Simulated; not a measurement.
**La2Ir: from a guess to a relaxed structure**

Where does this trial cell of La2Ir go when cell and atoms are let free?

Computed with an electronic-structure code (DFT PBE, scalar-relativistic, plane waves, PAW, unless a step's input says otherwise).

## 1. Starting point

Symmetry: P6/mmm, No. 191, hexagonal system. The conventional cell has a = 4.771 Å, b = 4.771 Å, c = 4.127 Å, α = 90.00°, β = 90.00°, γ = 120.00°. La (site symmetry -6m2) is surrounded by 3 La at 2.75 Å and 3 Ir at 2.75 Å. Ir (site symmetry 6/mmm) has 6 La at 2.75 Å as nearest neighbours.

Structure file:

```cif
data_structure
_symmetry_space_group_name_H-M 'P 1'
_symmetry_Int_Tables_number 1
_cell_length_a 4.7712
_cell_length_b 4.7712
_cell_length_c 4.1273
_cell_angle_alpha 90.000
_cell_angle_beta 90.000
_cell_angle_gamma 120.000
_cell_volume 81.37
loop_
_atom_site_label
_atom_site_type_symbol
_atom_site_fract_x
_atom_site_fract_y
_atom_site_fract_z
_atom_site_occupancy
La1 La 0.66667 0.33333 0.00000 1
La2 La 0.33333 0.66667 0.00000 1
Ir1 Ir 0.00000 0.00000 0.00000 1
```

A structure generator made this guess: random cell by space group and Wyckoff sites (P6/mmm, No. 191). Its size is a rough estimate.

## 2. A first look at the guess

input.yaml

```yaml
crystal:
  lattice:
    - [4.77119113, 0.0, 0.0]
    - [-2.38559557, 4.13197273, 0.0]
    - [0.0, 0.0, 4.12726559]
  atoms:
    - { symbol: La, position: [0.66666667, 0.33333333, 0.0] }
    - { symbol: La, position: [0.33333333, 0.66666667, 0.0] }
    - { symbol: Ir, position: [0.0, 0.0, 0.0] }
basis:
  ecutwfc: 420
kpoints:
  mp_grid: { grid: [6, 6, 4] }
hamiltonian:
  xc: pbe
scf:
  occupations: { method: gaussian, width: 0.1 }
  lower_state_search: "off"
output:
  forces: true
  stress: true
  eigenvalues: true
```

Command:

```
dft run input.yaml --threads 1 --pin off --max-ram 2048MiB --backend cpu --events-out ev --progress --plain --runs-dir out
```

Log (excerpt; [...] marks lines left out):

```text
Warning: RAYON_NUM_THREADS=1 ignored (pool sized by the plan → 1); use --threads N
[...]
Pseudopotentials: kind: paw
Pseudopotential: La, paw, valence charge 11, recommended cutoff 420 eV (normal), La.paw
Pseudopotential: Ir, paw, valence charge 17, recommended cutoff 420 eV (normal), Ir.paw
Functional definition: PBE
[...]
Crystal: 3 atoms, lattice volume = 81.367 Å³
Basis set: ecut = 420 eV, 1579 PW (Γ), exchange–correlation on 64×64×60 points (8 copies of the dense FFT grid, shifted against one another)
Bands: 24, of which v1, the nominal top of the filled ones, is band 20 counted from 1 (19 counted from 0)
Symmetry: 24 space group operations
Space group: P6/mmm (ITA 191), of the structure as read, at distance tolerance 4.3e-5 Å
[...]
SCF iter   8: F=-24432.660116 eV  HF=-24432.660116 eV  |F-HF|=9.40e-9  |Δ(HF+E_count)|=   8.52e-8  Δρ=3.64e-6  dr2=1.41e-8  ethr=2.56e-10  ⟨swp⟩=6.8  Hψ=2257  notcnv=0
[...]
SCF converged after 8 iterations
Free energy (F): -24432.660116 eV
[...]
E sigma→0 (E₀):  -24432.647378 eV
Entropy (-TS):   -0.025475 eV (-8.492 meV/atom)
Fermi energy:    14.240980 eV
[...]
--- Forces (eV/Å), atoms counted from 1 ---
  atom   1  La    -0.00000000    -0.00000000    -0.00000000
  atom   2  La     0.00000000     0.00000000     0.00000000
  atom   3  Ir     0.00000000     0.00000000     0.00000000
[...]
--- Stress (GPa, compression-positive) ---
       30.624493       0.000000      -0.000000
        0.000000      30.624493      -0.000000
       -0.000000      -0.000000      -1.807393
  P = ⅓ Tr σ = 19.8139 GPa (198.139 kbar)
--- Band table (eV; the first three rows and the last of 21) ---
[... band rows left out ...]
[...]
```

It took 1.8 s on 1 thread of Intel Xeon 6975P-C (Granite Rapids), shared host; peak memory 0.42 GiB.

Read-out: pressure 19.8 GPa, largest force 0.00 eV/Å, gap on this mesh none (metal). A cheap, loose relaxation comes first.

## 3. Coarse relaxation

Edit input.yaml of step 2 so:

```diff
@@ -22 +22,6 @@
   eigenvalues: true
+relax:
+  adjacent_minimum: "off"
+  f_tol: 0.04
+  max_steps: 70
+  cell: { stress_tol: 0.4 }
```

Command:

```
dft run input.yaml --threads 1 --pin off --max-ram 2048MiB --backend cpu --events-out ev --progress --plain --runs-dir out
```

Log:

```text
Warning: RAYON_NUM_THREADS=1 ignored (pool sized by the plan → 1); use --threads N
Engine: dft, x86_64-unknown-linux-gnu
[... 4 set-up lines as earlier in the session ...]
  parameter kappa = 0.804
  parameter beta = 0.06672455060314922
  exchange = pbe_x(kappa = kappa, mu = beta*pi^2/3)
  correlation = pbe_c(beta = beta)
Crystal: 3 atoms, lattice volume = 81.367 Å³
Basis set: ecut = 420 eV, 1579 PW (Γ), exchange–correlation on 64×64×60 points (8 copies of the dense FFT grid, shifted against one another)
Bands: 24, of which v1, the nominal top of the filled ones, is band 20 counted from 1 (19 counted from 0)
[... 2 set-up lines as earlier in the session ...]
k-points: 21 of 144
Non-local potential: La, projectors of the file, l = 0: 3, l = 1: 2, l = 2: 2, l = 3: 3
Non-local potential: Ir, projectors of the file, l = 0: 3, l = 1: 2, l = 2: 2, l = 3: 1
PAW form: soft (Blöchl's): semilocal exchange-correlation on the pseudo side does not see the compensation charge
PAW one-centre angular grid: La, 590 points (default); XC on 64 Gauss nodes
PAW one-centre angular grid: Ir, 590 points (default); XC on 64 Gauss nodes
Initial density: superposition of atomic densities (neutral atoms: chi_scale 0, normalization atom), corrected by the library's trained network
Initial wavefunctions: pseudopotential atomic-orbital guess
Functional: x = pbe(κ = 0.804, μ = 0.2195149727645171), c = pbe(β = 0.06672455060314922)
SCF iter   1: F=—  HF=-24432.694475 eV  |F-HF|=—  |Δ(HF+E_count)|=         —  Δρ=1.37e-2  dr2=2.06e-1  ethr=1.77e-3  ⟨swp⟩=5.8  Hψ=2426  notcnv=0
preconditioner: auto → Kerker (q_TF=auto, 2.414 Å⁻¹)  [metal: Δε(μ)=0.036 eV  Ē_g=9.711 eV  σ=0.100 eV  W_gap=0.20  n_scr=20 (ndim 8)  ℏωp=21.4 eV  f_vac=0.000  D(μ)=5.19/eV (n_scr^D=46)]
SCF iter   2: F=—  HF=-24432.666790 eV  |F-HF|=—  |Δ(HF+E_count)|=   2.77e-2  Δρ=6.52e-3  dr2=3.21e-2  ethr=5.27e-4  ⟨swp⟩=2.2  Hψ=929  notcnv=0  defer=2
SCF iter   3: F=—  HF=-24432.662118 eV  |F-HF|=—  |Δ(HF+E_count)|=   4.67e-3  Δρ=3.42e-3  dr2=1.07e-2  ethr=8.24e-5  ⟨swp⟩=2.0  Hψ=864  notcnv=0  defer=2
SCF iter   4: F=—  HF=-24432.660081 eV  |F-HF|=—  |Δ(HF+E_count)|=   2.04e-3  Δρ=7.57e-4  dr2=5.76e-4  ethr=2.75e-5  ⟨swp⟩=2.5  Hψ=851  notcnv=0  defer=2
SCF iter   5: F=—  HF=-24432.660105 eV  |F-HF|=—  |Δ(HF+E_count)|=   2.36e-5  Δρ=1.64e-4  dr2=2.64e-5  ethr=1.48e-6  ⟨swp⟩=2.0  Hψ=683  notcnv=0  defer=2
SCF iter   6: F=—  HF=-24432.660115 eV  |F-HF|=—  |Δ(HF+E_count)|=   9.76e-6  Δρ=4.60e-5  dr2=1.42e-6  ethr=6.76e-8  ⟨swp⟩=2.1  Hψ=864  notcnv=0  defer=1
SCF iter   7: F=—  HF=-24432.660116 eV  |F-HF|=—  |Δ(HF+E_count)|=   7.91e-7  Δρ=1.25e-5  dr2=1.49e-7  ethr=3.63e-9  ⟨swp⟩=2.3  Hψ=835  notcnv=0  defer=1
SCF iter   8: F=-24432.660116 eV  HF=-24432.660116 eV  |F-HF|=9.41e-9  |Δ(HF+E_count)|=   8.53e-8  Δρ=3.64e-6  dr2=1.41e-8  ethr=2.56e-10  ⟨swp⟩=6.8  Hψ=2255  notcnv=0
SCF 1 converged in 8 iterations: F = -24432.660116 eV  dr2 = 1.41e-8
relax step   1: F+E_penalty+E_count = -24432.66011561 eV  Δ(F+E_penalty+E_count) = +0.000e0 eV  max|allowed force component| = 1.419e-16 eV/Å  Δτ_max = 0.0000 Å  P = +19.814 GPa  Ω = 81.367 Å³  (8 SCF iters, dr2 threshold 1.00e-7 eV, accepted)
Crystal: 3 atoms, lattice volume = 89.181 Å³
Basis set: ecut = 420 eV, 1699 PW (Γ), exchange–correlation on 64×64×60 points (8 copies of the dense FFT grid, shifted against one another)
Initial density: handed on by an earlier stage of this run
Initial wavefunctions: those handed on with the density
iter 1 solved again at ethr=9.73e-4 eV; its pass at ethr=3.10e-3 eV (dr2=3.80e-1 eV) is discarded
SCF iter   1: F=—  HF=-24433.761026 eV  |F-HF|=—  |Δ(HF+E_count)|=         —  Δρ=1.30e-2  dr2=3.82e-1  ethr=9.73e-4  ⟨swp⟩=1.0  Hψ=3823  notcnv=0
preconditioner: auto → Kerker (q_TF=auto, 2.377 Å⁻¹)  [metal: Δε(μ)=0.045 eV  Ē_g=9.495 eV  σ=0.100 eV  W_gap=0.25  n_scr=20 (ndim 8)  ℏωp=20.4 eV  f_vac=0.000  D(μ)=5.09/eV (n_scr^D=46)]
SCF iter   2: F=—  HF=-24433.709083 eV  |F-HF|=—  |Δ(HF+E_count)|=   5.19e-2  Δρ=7.79e-3  dr2=1.29e-1  ethr=9.73e-4  ⟨swp⟩=3.0  Hψ=846  notcnv=0
SCF iter   3: F=—  HF=-24433.693073 eV  |F-HF|=—  |Δ(HF+E_count)|=   1.60e-2  Δρ=4.22e-3  dr2=4.49e-2  ethr=3.30e-4  ⟨swp⟩=2.0  Hψ=977  notcnv=0
SCF iter   4: F=—  HF=-24433.684244 eV  |F-HF|=—  |Δ(HF+E_count)|=   8.83e-3  Δρ=1.85e-3  dr2=9.72e-3  ethr=1.15e-4  ⟨swp⟩=1.5  Hψ=627  notcnv=0  defer=1
SCF iter   5: F=—  HF=-24433.682282 eV  |F-HF|=—  |Δ(HF+E_count)|=   1.96e-3  Δρ=4.58e-4  dr2=4.88e-4  ethr=2.49e-5  ⟨swp⟩=2.4  Hψ=829  notcnv=0  defer=1
SCF iter   6: F=—  HF=-24433.682279 eV  |F-HF|=—  |Δ(HF+E_count)|=   2.71e-6  Δρ=9.06e-5  dr2=8.93e-6  ethr=1.25e-6  ⟨swp⟩=2.0  Hψ=769  notcnv=0  defer=1
SCF iter   7: F=—  HF=-24433.682268 eV  |F-HF|=—  |Δ(HF+E_count)|=   1.10e-5  Δρ=1.65e-5  dr2=2.85e-7  ethr=7.69e-10  ⟨swp⟩=7.4  Hψ=3479  notcnv=0
SCF iter   8: F=-24433.682269 eV  HF=-24433.682269 eV  |F-HF|=1.19e-8  |Δ(HF+E_count)|=   2.28e-7  Δρ=3.67e-6  dr2=2.35e-8  ethr=7.30e-10  ⟨swp⟩=3.7  Hψ=2091  notcnv=0
SCF 2 converged in 8 iterations: F = -24433.682269 eV  dr2 = 2.35e-8
relax step   2: F+E_penalty+E_count = -24433.68226865 eV  Δ(F+E_penalty+E_count) = -1.022e0 eV  max|allowed force component| = 2.837e-16 eV/Å  Δτ_max = 0.0000 Å  P = +6.307 GPa  Ω = 89.181 Å³  energy of the carried Pulay correction = -1.053e-3 eV  (8 SCF iters, dr2 threshold 3.00e-7 eV, accepted)
Crystal: 3 atoms, lattice volume = 89.430 Å³
Basis set: ecut = 420 eV, 1771 PW (Γ), exchange–correlation on 64×64×60 points (8 copies of the dense FFT grid, shifted against one another)
iter 1 solved again at ethr=4.29e-4 eV; its pass at ethr=3.10e-3 eV (dr2=1.68e-1 eV) is discarded
SCF iter   1: F=—  HF=-24434.018658 eV  |F-HF|=—  |Δ(HF+E_count)|=         —  Δρ=8.25e-3  dr2=1.65e-1  ethr=4.29e-4  ⟨swp⟩=1.7  Hψ=3980  notcnv=0
preconditioner: auto → Kerker (q_TF=auto, 2.376 Å⁻¹)  [metal: Δε(μ)=0.047 eV  Ē_g=9.280 eV  σ=0.100 eV  W_gap=0.24  n_scr=20 (ndim 8)  ℏωp=20.4 eV  f_vac=0.000  D(μ)=4.65/eV (n_scr^D=44)]
SCF iter   2: F=—  HF=-24433.999567 eV  |F-HF|=—  |Δ(HF+E_count)|=   1.91e-2  Δρ=4.09e-3  dr2=4.48e-2  ethr=4.24e-4  ⟨swp⟩=2.1  Hψ=640  notcnv=0
SCF iter   3: F=—  HF=-24433.989178 eV  |F-HF|=—  |Δ(HF+E_count)|=   1.04e-2  Δρ=1.54e-3  dr2=5.73e-3  ethr=1.15e-4  ⟨swp⟩=2.8  Hψ=956  notcnv=0
SCF iter   4: F=—  HF=-24433.988373 eV  |F-HF|=—  |Δ(HF+E_count)|=   8.05e-4  Δρ=3.99e-4  dr2=1.69e-4  ethr=1.47e-5  ⟨swp⟩=1.6  Hψ=632  notcnv=0
SCF iter   5: F=—  HF=-24433.988393 eV  |F-HF|=—  |Δ(HF+E_count)|=   1.99e-5  Δρ=1.39e-4  dr2=1.84e-5  ethr=4.35e-7  ⟨swp⟩=2.0  Hψ=887  notcnv=0
SCF iter   6: F=—  HF=-24433.988404 eV  |F-HF|=—  |Δ(HF+E_count)|=   1.12e-5  Δρ=2.89e-5  dr2=5.44e-7  ethr=4.72e-8  ⟨swp⟩=2.0  Hψ=852  notcnv=0
SCF iter   7: F=-24433.988404 eV  HF=-24433.988405 eV  |F-HF|=3.51e-8  |Δ(HF+E_count)|=   3.77e-7  Δρ=6.36e-6  dr2=6.22e-8  ethr=7.69e-10  ⟨swp⟩=8.9  Hψ=3187  notcnv=0
SCF 3 converged in 7 iterations: F = -24433.988404 eV  dr2 = 6.22e-8
relax step   3: F+E_penalty+E_count = -24433.98840449 eV  Δ(F+E_penalty+E_count) = -3.061e-1 eV  max|allowed force component| = 2.837e-16 eV/Å  Δτ_max = 0.0000 Å  P = +1.417 GPa  Ω = 89.430 Å³  energy of the carried Pulay correction = -1.144e-3 eV  (7 SCF iters, dr2 threshold 3.00e-7 eV, accepted)
[... 12 lines left out ...]
relax step   4: F+E_penalty+E_count = -24434.15594452 eV  Δ(F+E_penalty+E_count) = -1.675e-1 eV  max|allowed force component| = 2.591e-16 eV/Å  Δτ_max = 0.0000 Å  P = -0.824 GPa  Ω = 87.073 Å³  energy of the carried Pulay correction = -8.978e-4 eV  (8 SCF iters, dr2 threshold 3.00e-7 eV, accepted)
[... 12 lines left out ...]
relax step   5: F+E_penalty+E_count = -24434.40153946 eV  Δ(F+E_penalty+E_count) = -2.456e-1 eV  max|allowed force component| = 7.401e-17 eV/Å  Δτ_max = 0.0000 Å  P = -2.385 GPa  Ω = 83.550 Å³  energy of the carried Pulay correction = -4.831e-4 eV  (7 SCF iters, dr2 threshold 3.00e-7 eV, accepted)
[... 12 lines left out ...]
relax step   6: F+E_penalty+E_count = -24434.69322975 eV  Δ(F+E_penalty+E_count) = -2.917e-1 eV  max|allowed force component| = 1.850e-17 eV/Å  Δτ_max = 0.0000 Å  P = -2.699 GPa  Ω = 79.633 Å³  energy of the carried Pulay correction = +1.026e-5 eV  (7 SCF iters, dr2 threshold 3.00e-7 eV, accepted)
[... 12 lines left out ...]
relax step   7: F+E_penalty+E_count = -24434.89772741 eV  Δ(F+E_penalty+E_count) = -2.045e-1 eV  max|allowed force component| = 8.327e-17 eV/Å  Δτ_max = 0.0000 Å  P = -0.784 GPa  Ω = 75.195 Å³  energy of the carried Pulay correction = +6.100e-4 eV  (7 SCF iters, dr2 threshold 3.00e-7 eV, accepted)
[... 12 lines left out ...]
relax step   8: F+E_penalty+E_count = -24434.91074970 eV  Δ(F+E_penalty+E_count) = -1.302e-2 eV  max|allowed force component| = 4.009e-17 eV/Å  Δτ_max = 0.0000 Å  P = -0.283 GPa  Ω = 74.411 Å³  energy of the carried Pulay correction = +7.149e-4 eV  (7 SCF iters, dr2 threshold 3.00e-7 eV, accepted)
Basis set: ecut = 420 eV, 1445 PW (Γ), exchange–correlation on 72×72×48 points (8 copies of the dense FFT grid, shifted against one another)
Initial wavefunctions: pseudopotential atomic-orbital guess (no wavefunctions were taken with the density)
iter 1 solved again at ethr=5.15e-7 eV; its pass at ethr=3.10e-3 eV (dr2=2.01e-4 eV) is discarded
SCF iter   1: F=—  HF=-24434.915954 eV  |F-HF|=—  |Δ(HF+E_count)|=         —  Δρ=6.32e-4  dr2=2.83e-5  ethr=5.15e-7  ⟨swp⟩=3.5  Hψ=3678  notcnv=0
preconditioner: auto → Kerker (q_TF=auto, 2.450 Å⁻¹)  [metal: Δε(μ)=0.083 eV  Ē_g=9.560 eV  σ=0.100 eV  W_gap=0.43  n_scr=14 (ndim 8)  ℏωp=22.4 eV  f_vac=0.000  D(μ)=4.21/eV (n_scr^D=44)]
SCF iter   2: F=—  HF=-24434.916163 eV  |F-HF|=—  |Δ(HF+E_count)|=   2.09e-4  Δρ=3.25e-4  dr2=6.84e-6  ethr=7.26e-8  ⟨swp⟩=2.5  Hψ=902  notcnv=0
SCF iter   3: F=—  HF=-24434.916257 eV  |F-HF|=—  |Δ(HF+E_count)|=   9.37e-5  Δρ=2.56e-5  dr2=7.43e-8  ethr=1.75e-8  ⟨swp⟩=2.0  Hψ=890  notcnv=0
SCF iter   4: F=—  HF=-24434.916250 eV  |F-HF|=—  |Δ(HF+E_count)|=   6.51e-6  Δρ=3.14e-6  dr2=4.61e-9  ethr=1.90e-10  ⟨swp⟩=2.0  Hψ=917  notcnv=0
iter 5 did not close the SCF: its close was put off for the readings that it lacked (scf_convergence_deferred on its scf_iter line)
SCF iter   5: F=-24434.916250 eV  HF=-24434.916250 eV  |F-HF|=4.58e-10  |Δ(HF+E_count)|=   2.14e-9  Δρ=6.74e-7  dr2=7.24e-10  ethr=1.18e-11  ⟨swp⟩=2.3  Hψ=691  notcnv=0
SCF iter   6: F=-24434.916250 eV  HF=-24434.916250 eV  |F-HF|=7.28e-12  |Δ(HF+E_count)|=  3.64e-11  Δρ=1.52e-7  dr2=2.30e-11  ethr=1.86e-12  ⟨swp⟩=3.7  Hψ=1958  notcnv=0
SCF 9 converged in 6 iterations: F = -24434.916250 eV  dr2 = 2.30e-11
relax step   9: F+E_penalty+E_count = -24434.91625010 eV  Δ(F+E_penalty+E_count) = -5.500e-3 eV  max|allowed force component| = 3.238e-17 eV/Å  Δτ_max = 0.0000 Å  P = -0.077 GPa  Ω = 74.411 Å³  stress off target by 1.15e-1 GPa  SCF on the basis re-selected at this cell (its energy is not comparable with the rows above)  (6 SCF iters)
basis re-selected at this cell: Δ(F+E_penalty+E_count) = -5.500e-3 eV, ΔP = +0.206 GPa vs the last step (what re-selecting the basis moved, of the pressure what is left beyond the Pulay correction that the steps carried, after the strain that the cell walked since its last selection, with what the two solves' SCF thresholds leave and, on support functions, any second-order correction that the steps lacked; it is no measure of the basis error at this ecutwfc). The dense FFT grid was sized anew with the basis: this SCF ran on 36×36×24 points, the steps before it on 32×32×30, so part of this shift can come from that change (see relax.cell in the input reference). This SCF's stress stands 1.15e-1 GPa from its target on what of the cell is left free (relax.cell.stress_tol is 4.00e-1 GPa) and its largest allowed force component is 3.24e-17 eV/Å (relax.f_tol is 4.00e-2 eV/Å): within both
SCF converged after 6 iterations
Free energy (F): -24434.916250 eV
Harris-Foulkes:  -24434.916250 eV  (|F-HF|=7.28e-12)
Internal energy: -24434.895194 eV  (E = F + TS)
E sigma→0 (E₀):  -24434.905722 eV
Entropy (-TS):   -0.021056 eV (-7.019 meV/atom)
Fermi energy:    15.680041 eV
--- Per-component energies (eV) ---
  E_band       = -213.478459
  E_kinetic    = 1018.185443
  E_local      = -2382.352135  (includes V_loc(G=0)·N_el)
  E_nonlocal   = 267.808186
  E_hartree    = 921.071585
  E_xc         = -548.999661
  E_vxc        = -598.662205  (∫ρ·V_xc dr)
  E_paw        = -20058.395188  (= ΣΔE_a)
  E_vpaw       = -360.601146  (= ΣTr[D̂ρ^β])
  E_aug_tail   = 0.000074  (compensation charges beyond the density's cutoff)
  E_ewald      = -3652.213498
  E_smearing   = -0.021056  (= −TS)
  E_closure    = 0.000000  (closes the sum)
  Σ components = -24434.916250   (vs F -24434.916250, Δ=0.00e0)
--- Forces (eV/Å), atoms counted from 1 ---
  atom   1  La     0.00000000    -0.00000000     0.00000000
  atom   2  La    -0.00000000     0.00000000     0.00000000
  atom   3  Ir    -0.00000000     0.00000000     0.00000000
  max |Σ_I F_I| component: 2.78e-17 eV/Å
--- Stress (GPa, compression-positive) ---
       -0.058776      -0.000000       0.000000
       -0.000000      -0.058776      -0.000000
        0.000000      -0.000000      -0.114524
  P = ⅓ Tr σ = -0.0774 GPa (-0.774 kbar)
--- Band table (eV; the first three rows and the last of 21) ---
  k-point 0: bands = ["-75.6306", "-32.5276", "-32.5276", "-32.4643", "-17.2134", "-16.4096", "-1.8706", "-1.8706", "0.2814", "0.2814", "0.9299", "1.5106", "10.7201", "12.6647", "14.0788", "14.0788", "14.7258", "14.9920", "14.9920", "15.7080", "15.7080", "16.5103", "17.3693", "17.4690"]
  k-point 1: bands = ["-75.6287", "-32.5228", "-32.5228", "-32.5191", "-16.9565", "-16.1616", "-1.6140", "-1.6140", "-0.9712", "-0.2195", "0.5009", "0.5009", "11.7860", "13.5629", "13.5629", "13.7806", "14.1973", "14.1973", "15.4637", "15.4637", "16.8033", "16.8033", "17.1911", "17.5901"]
  k-point 2: bands = ["-75.6268", "-32.5735", "-32.5180", "-32.5180", "-16.6758", "-15.8915", "-2.4704", "-1.6306", "-1.3353", "-1.3353", "0.7361", "0.7361", "12.7036", "12.7036", "12.7119", "13.8005", "13.8005", "14.3367", "14.3367", "16.1058", "17.4735", "17.4735", "17.4836", "17.6736"]
  k-point 20: bands = ["-75.6268", "-32.5735", "-32.5183", "-32.5183", "-16.2983", "-16.2983", "-2.0714", "-2.0714", "-1.6410", "-0.2783", "-0.2783", "1.1825", "12.6031", "12.6031", "12.6659", "12.9595", "13.2036", "13.2036", "16.4265", "16.4265", "16.9890", "17.3447", "17.6513", "17.6513"]
--- Relaxed structure (8 steps of the walk, 8 accepted, 1 SCFs on fresh bases) ---
  F+E_penalty+E_count = -24434.91625010 eV   max|allowed force component| = 3.238e-17 eV/Å   (the final SCF, on the basis selected at the relaxed cell)
  cell:  # Å, volume = 74.4111 Å³
    - [5.301201150839763, 3.2074274812369124e-9, 7.912064902971954e-27]
    - [-2.6506005781975954, 4.590974865594823, 1.1324992069076402e-17]
    - [-1.2229144707224839e-34, 1.1312090658194246e-17, 3.0574448175544564]
  atoms:
    - { symbol: La, position: [0.6666666666666665, 0.33333333333333326, -1.925929944387236e-34] }
    - { symbol: La, position: [0.3333333333333333, 0.6666666666666666, 0.0] }
    - { symbol: Ir, position: [-8.786560946069004e-35, 9.64576799177978e-35, 7.418412301374843e-68] }
```

Run time: 19 s. Hardware: 1 thread of Intel Xeon 6975P-C (Granite Rapids), shared host; peak memory 0.45 GiB.

Relaxation path:

| step | energy from step 1 (eV/cell) | largest force component (eV/Å) | pressure (GPa) | volume (Å³) |
| --- | --- | --- | --- | --- |
| 1 | 0.0000 | 0.0000 | 19.81 | 81.37 |
| 2 | -1.0222 | 0.0000 | 6.31 | 89.18 |
| 3 | -1.3283 | 0.0000 | 1.42 | 89.43 |
| 4 | -1.4958 | 0.0000 | -0.82 | 87.07 |
| 5 | -1.7414 | 0.0000 | -2.39 | 83.55 |
| 6 | -2.0331 | 0.0000 | -2.70 | 79.63 |
| 7 | -2.2376 | 0.0000 | -0.78 | 75.19 |
| 8 | -2.2506 | 0.0000 | -0.28 | 74.41 |
| 9 | -2.2561 | 0.0000 | -0.08 | 74.41 |

Step 1 is the start. Step 9 repeats the geometry before it on a plane-wave basis chosen anew for that cell, so its energy need not be comparable with the rows above.

|  | before | after | change |
| --- | --- | --- | --- |
| a (Å) | 4.771 | 5.301 | +11.1 % |
| b (Å) | 4.771 | 5.301 | +11.1 % |
| c (Å) | 4.127 | 3.057 | -25.9 % |
| volume (Å³/atom) | 27.12 | 24.80 | -8.5 % |
| shortest distance (Å) | 2.755 | 3.057 | +11.0 % |
| space group (0.01 Å) | P6/mmm | P6/mmm | same |

Forces and stress were held to the start's 24 operations: a distortion of lower symmetry was not tested.

## 4. Coarse relaxation, continued

The end of the coarse run is made exact in the group found at a tolerance of 0.06 Å and reduced to its primitive cell.

input.yaml

```yaml
crystal:
  lattice:
    - [5.3012011508, 0.0, 0.0]
    - [-2.6506005754, 4.5909748672, 0.0]
    - [0.0, 0.0, 3.0574448176]
  atoms:
    - { symbol: La, position: [0.6666666667, 0.3333333333, 0.0] }
    - { symbol: La, position: [0.3333333333, 0.6666666667, 0.0] }
    - { symbol: Ir, position: [0.0, 0.0, 0.0] }
basis:
  ecutwfc: 420
kpoints:
  mp_grid: { grid: [6, 6, 6] }
hamiltonian:
  xc: pbe
scf:
  occupations: { method: gaussian, width: 0.1 }
  lower_state_search: "off"
output:
  forces: true
  stress: true
  eigenvalues: true
relax:
  adjacent_minimum: "off"
  f_tol: 0.04
  max_steps: 70
  cell: { stress_tol: 0.4 }
```

Command:

```
dft run input.yaml --threads 1 --pin off --max-ram 2048MiB --backend cpu --events-out ev --progress --plain --runs-dir out
```

Log (excerpt; [...] marks lines left out):

```text
[...]
relax step   4: F+E_penalty+E_count = -24434.81086923 eV  Δ(F+E_penalty+E_count) = +8.456e-5 eV  max|allowed force component| = 4.626e-17 eV/Å  Δτ_max = 0.0000 Å  P = -0.084 GPa  Ω = 73.818 Å³  stress off target by 2.45e-1 GPa  SCF on the basis re-selected at this cell (its energy is not [...]
SCF converged after 6 iterations
Free energy (F): -24434.810869 eV
[...]
E sigma→0 (E₀):  -24434.803247 eV
[...]
  cell:  # Å, volume = 73.8177 Å³
    - [5.313279440074857, 0.0, 0.0]
    - [-2.6566397200374285, 4.6014349725103845, 0.0]
    - [0.0, 0.0, 3.0192869995824423]
  atoms:
    - { symbol: La, position: [0.6666666666666666, 0.3333333333333333, 0.0] }
    - { symbol: La, position: [0.3333333333333333, 0.6666666666666666, 0.0] }
    - { symbol: Ir, position: [6.073218828643711e-36, 3.6415232847099553e-38, 0.0] }
```

It took 8.1 s on 1 thread of Intel Xeon 6975P-C (Granite Rapids), shared host; peak memory 0.44 GiB.

(Part 1 of 2 ends here.)
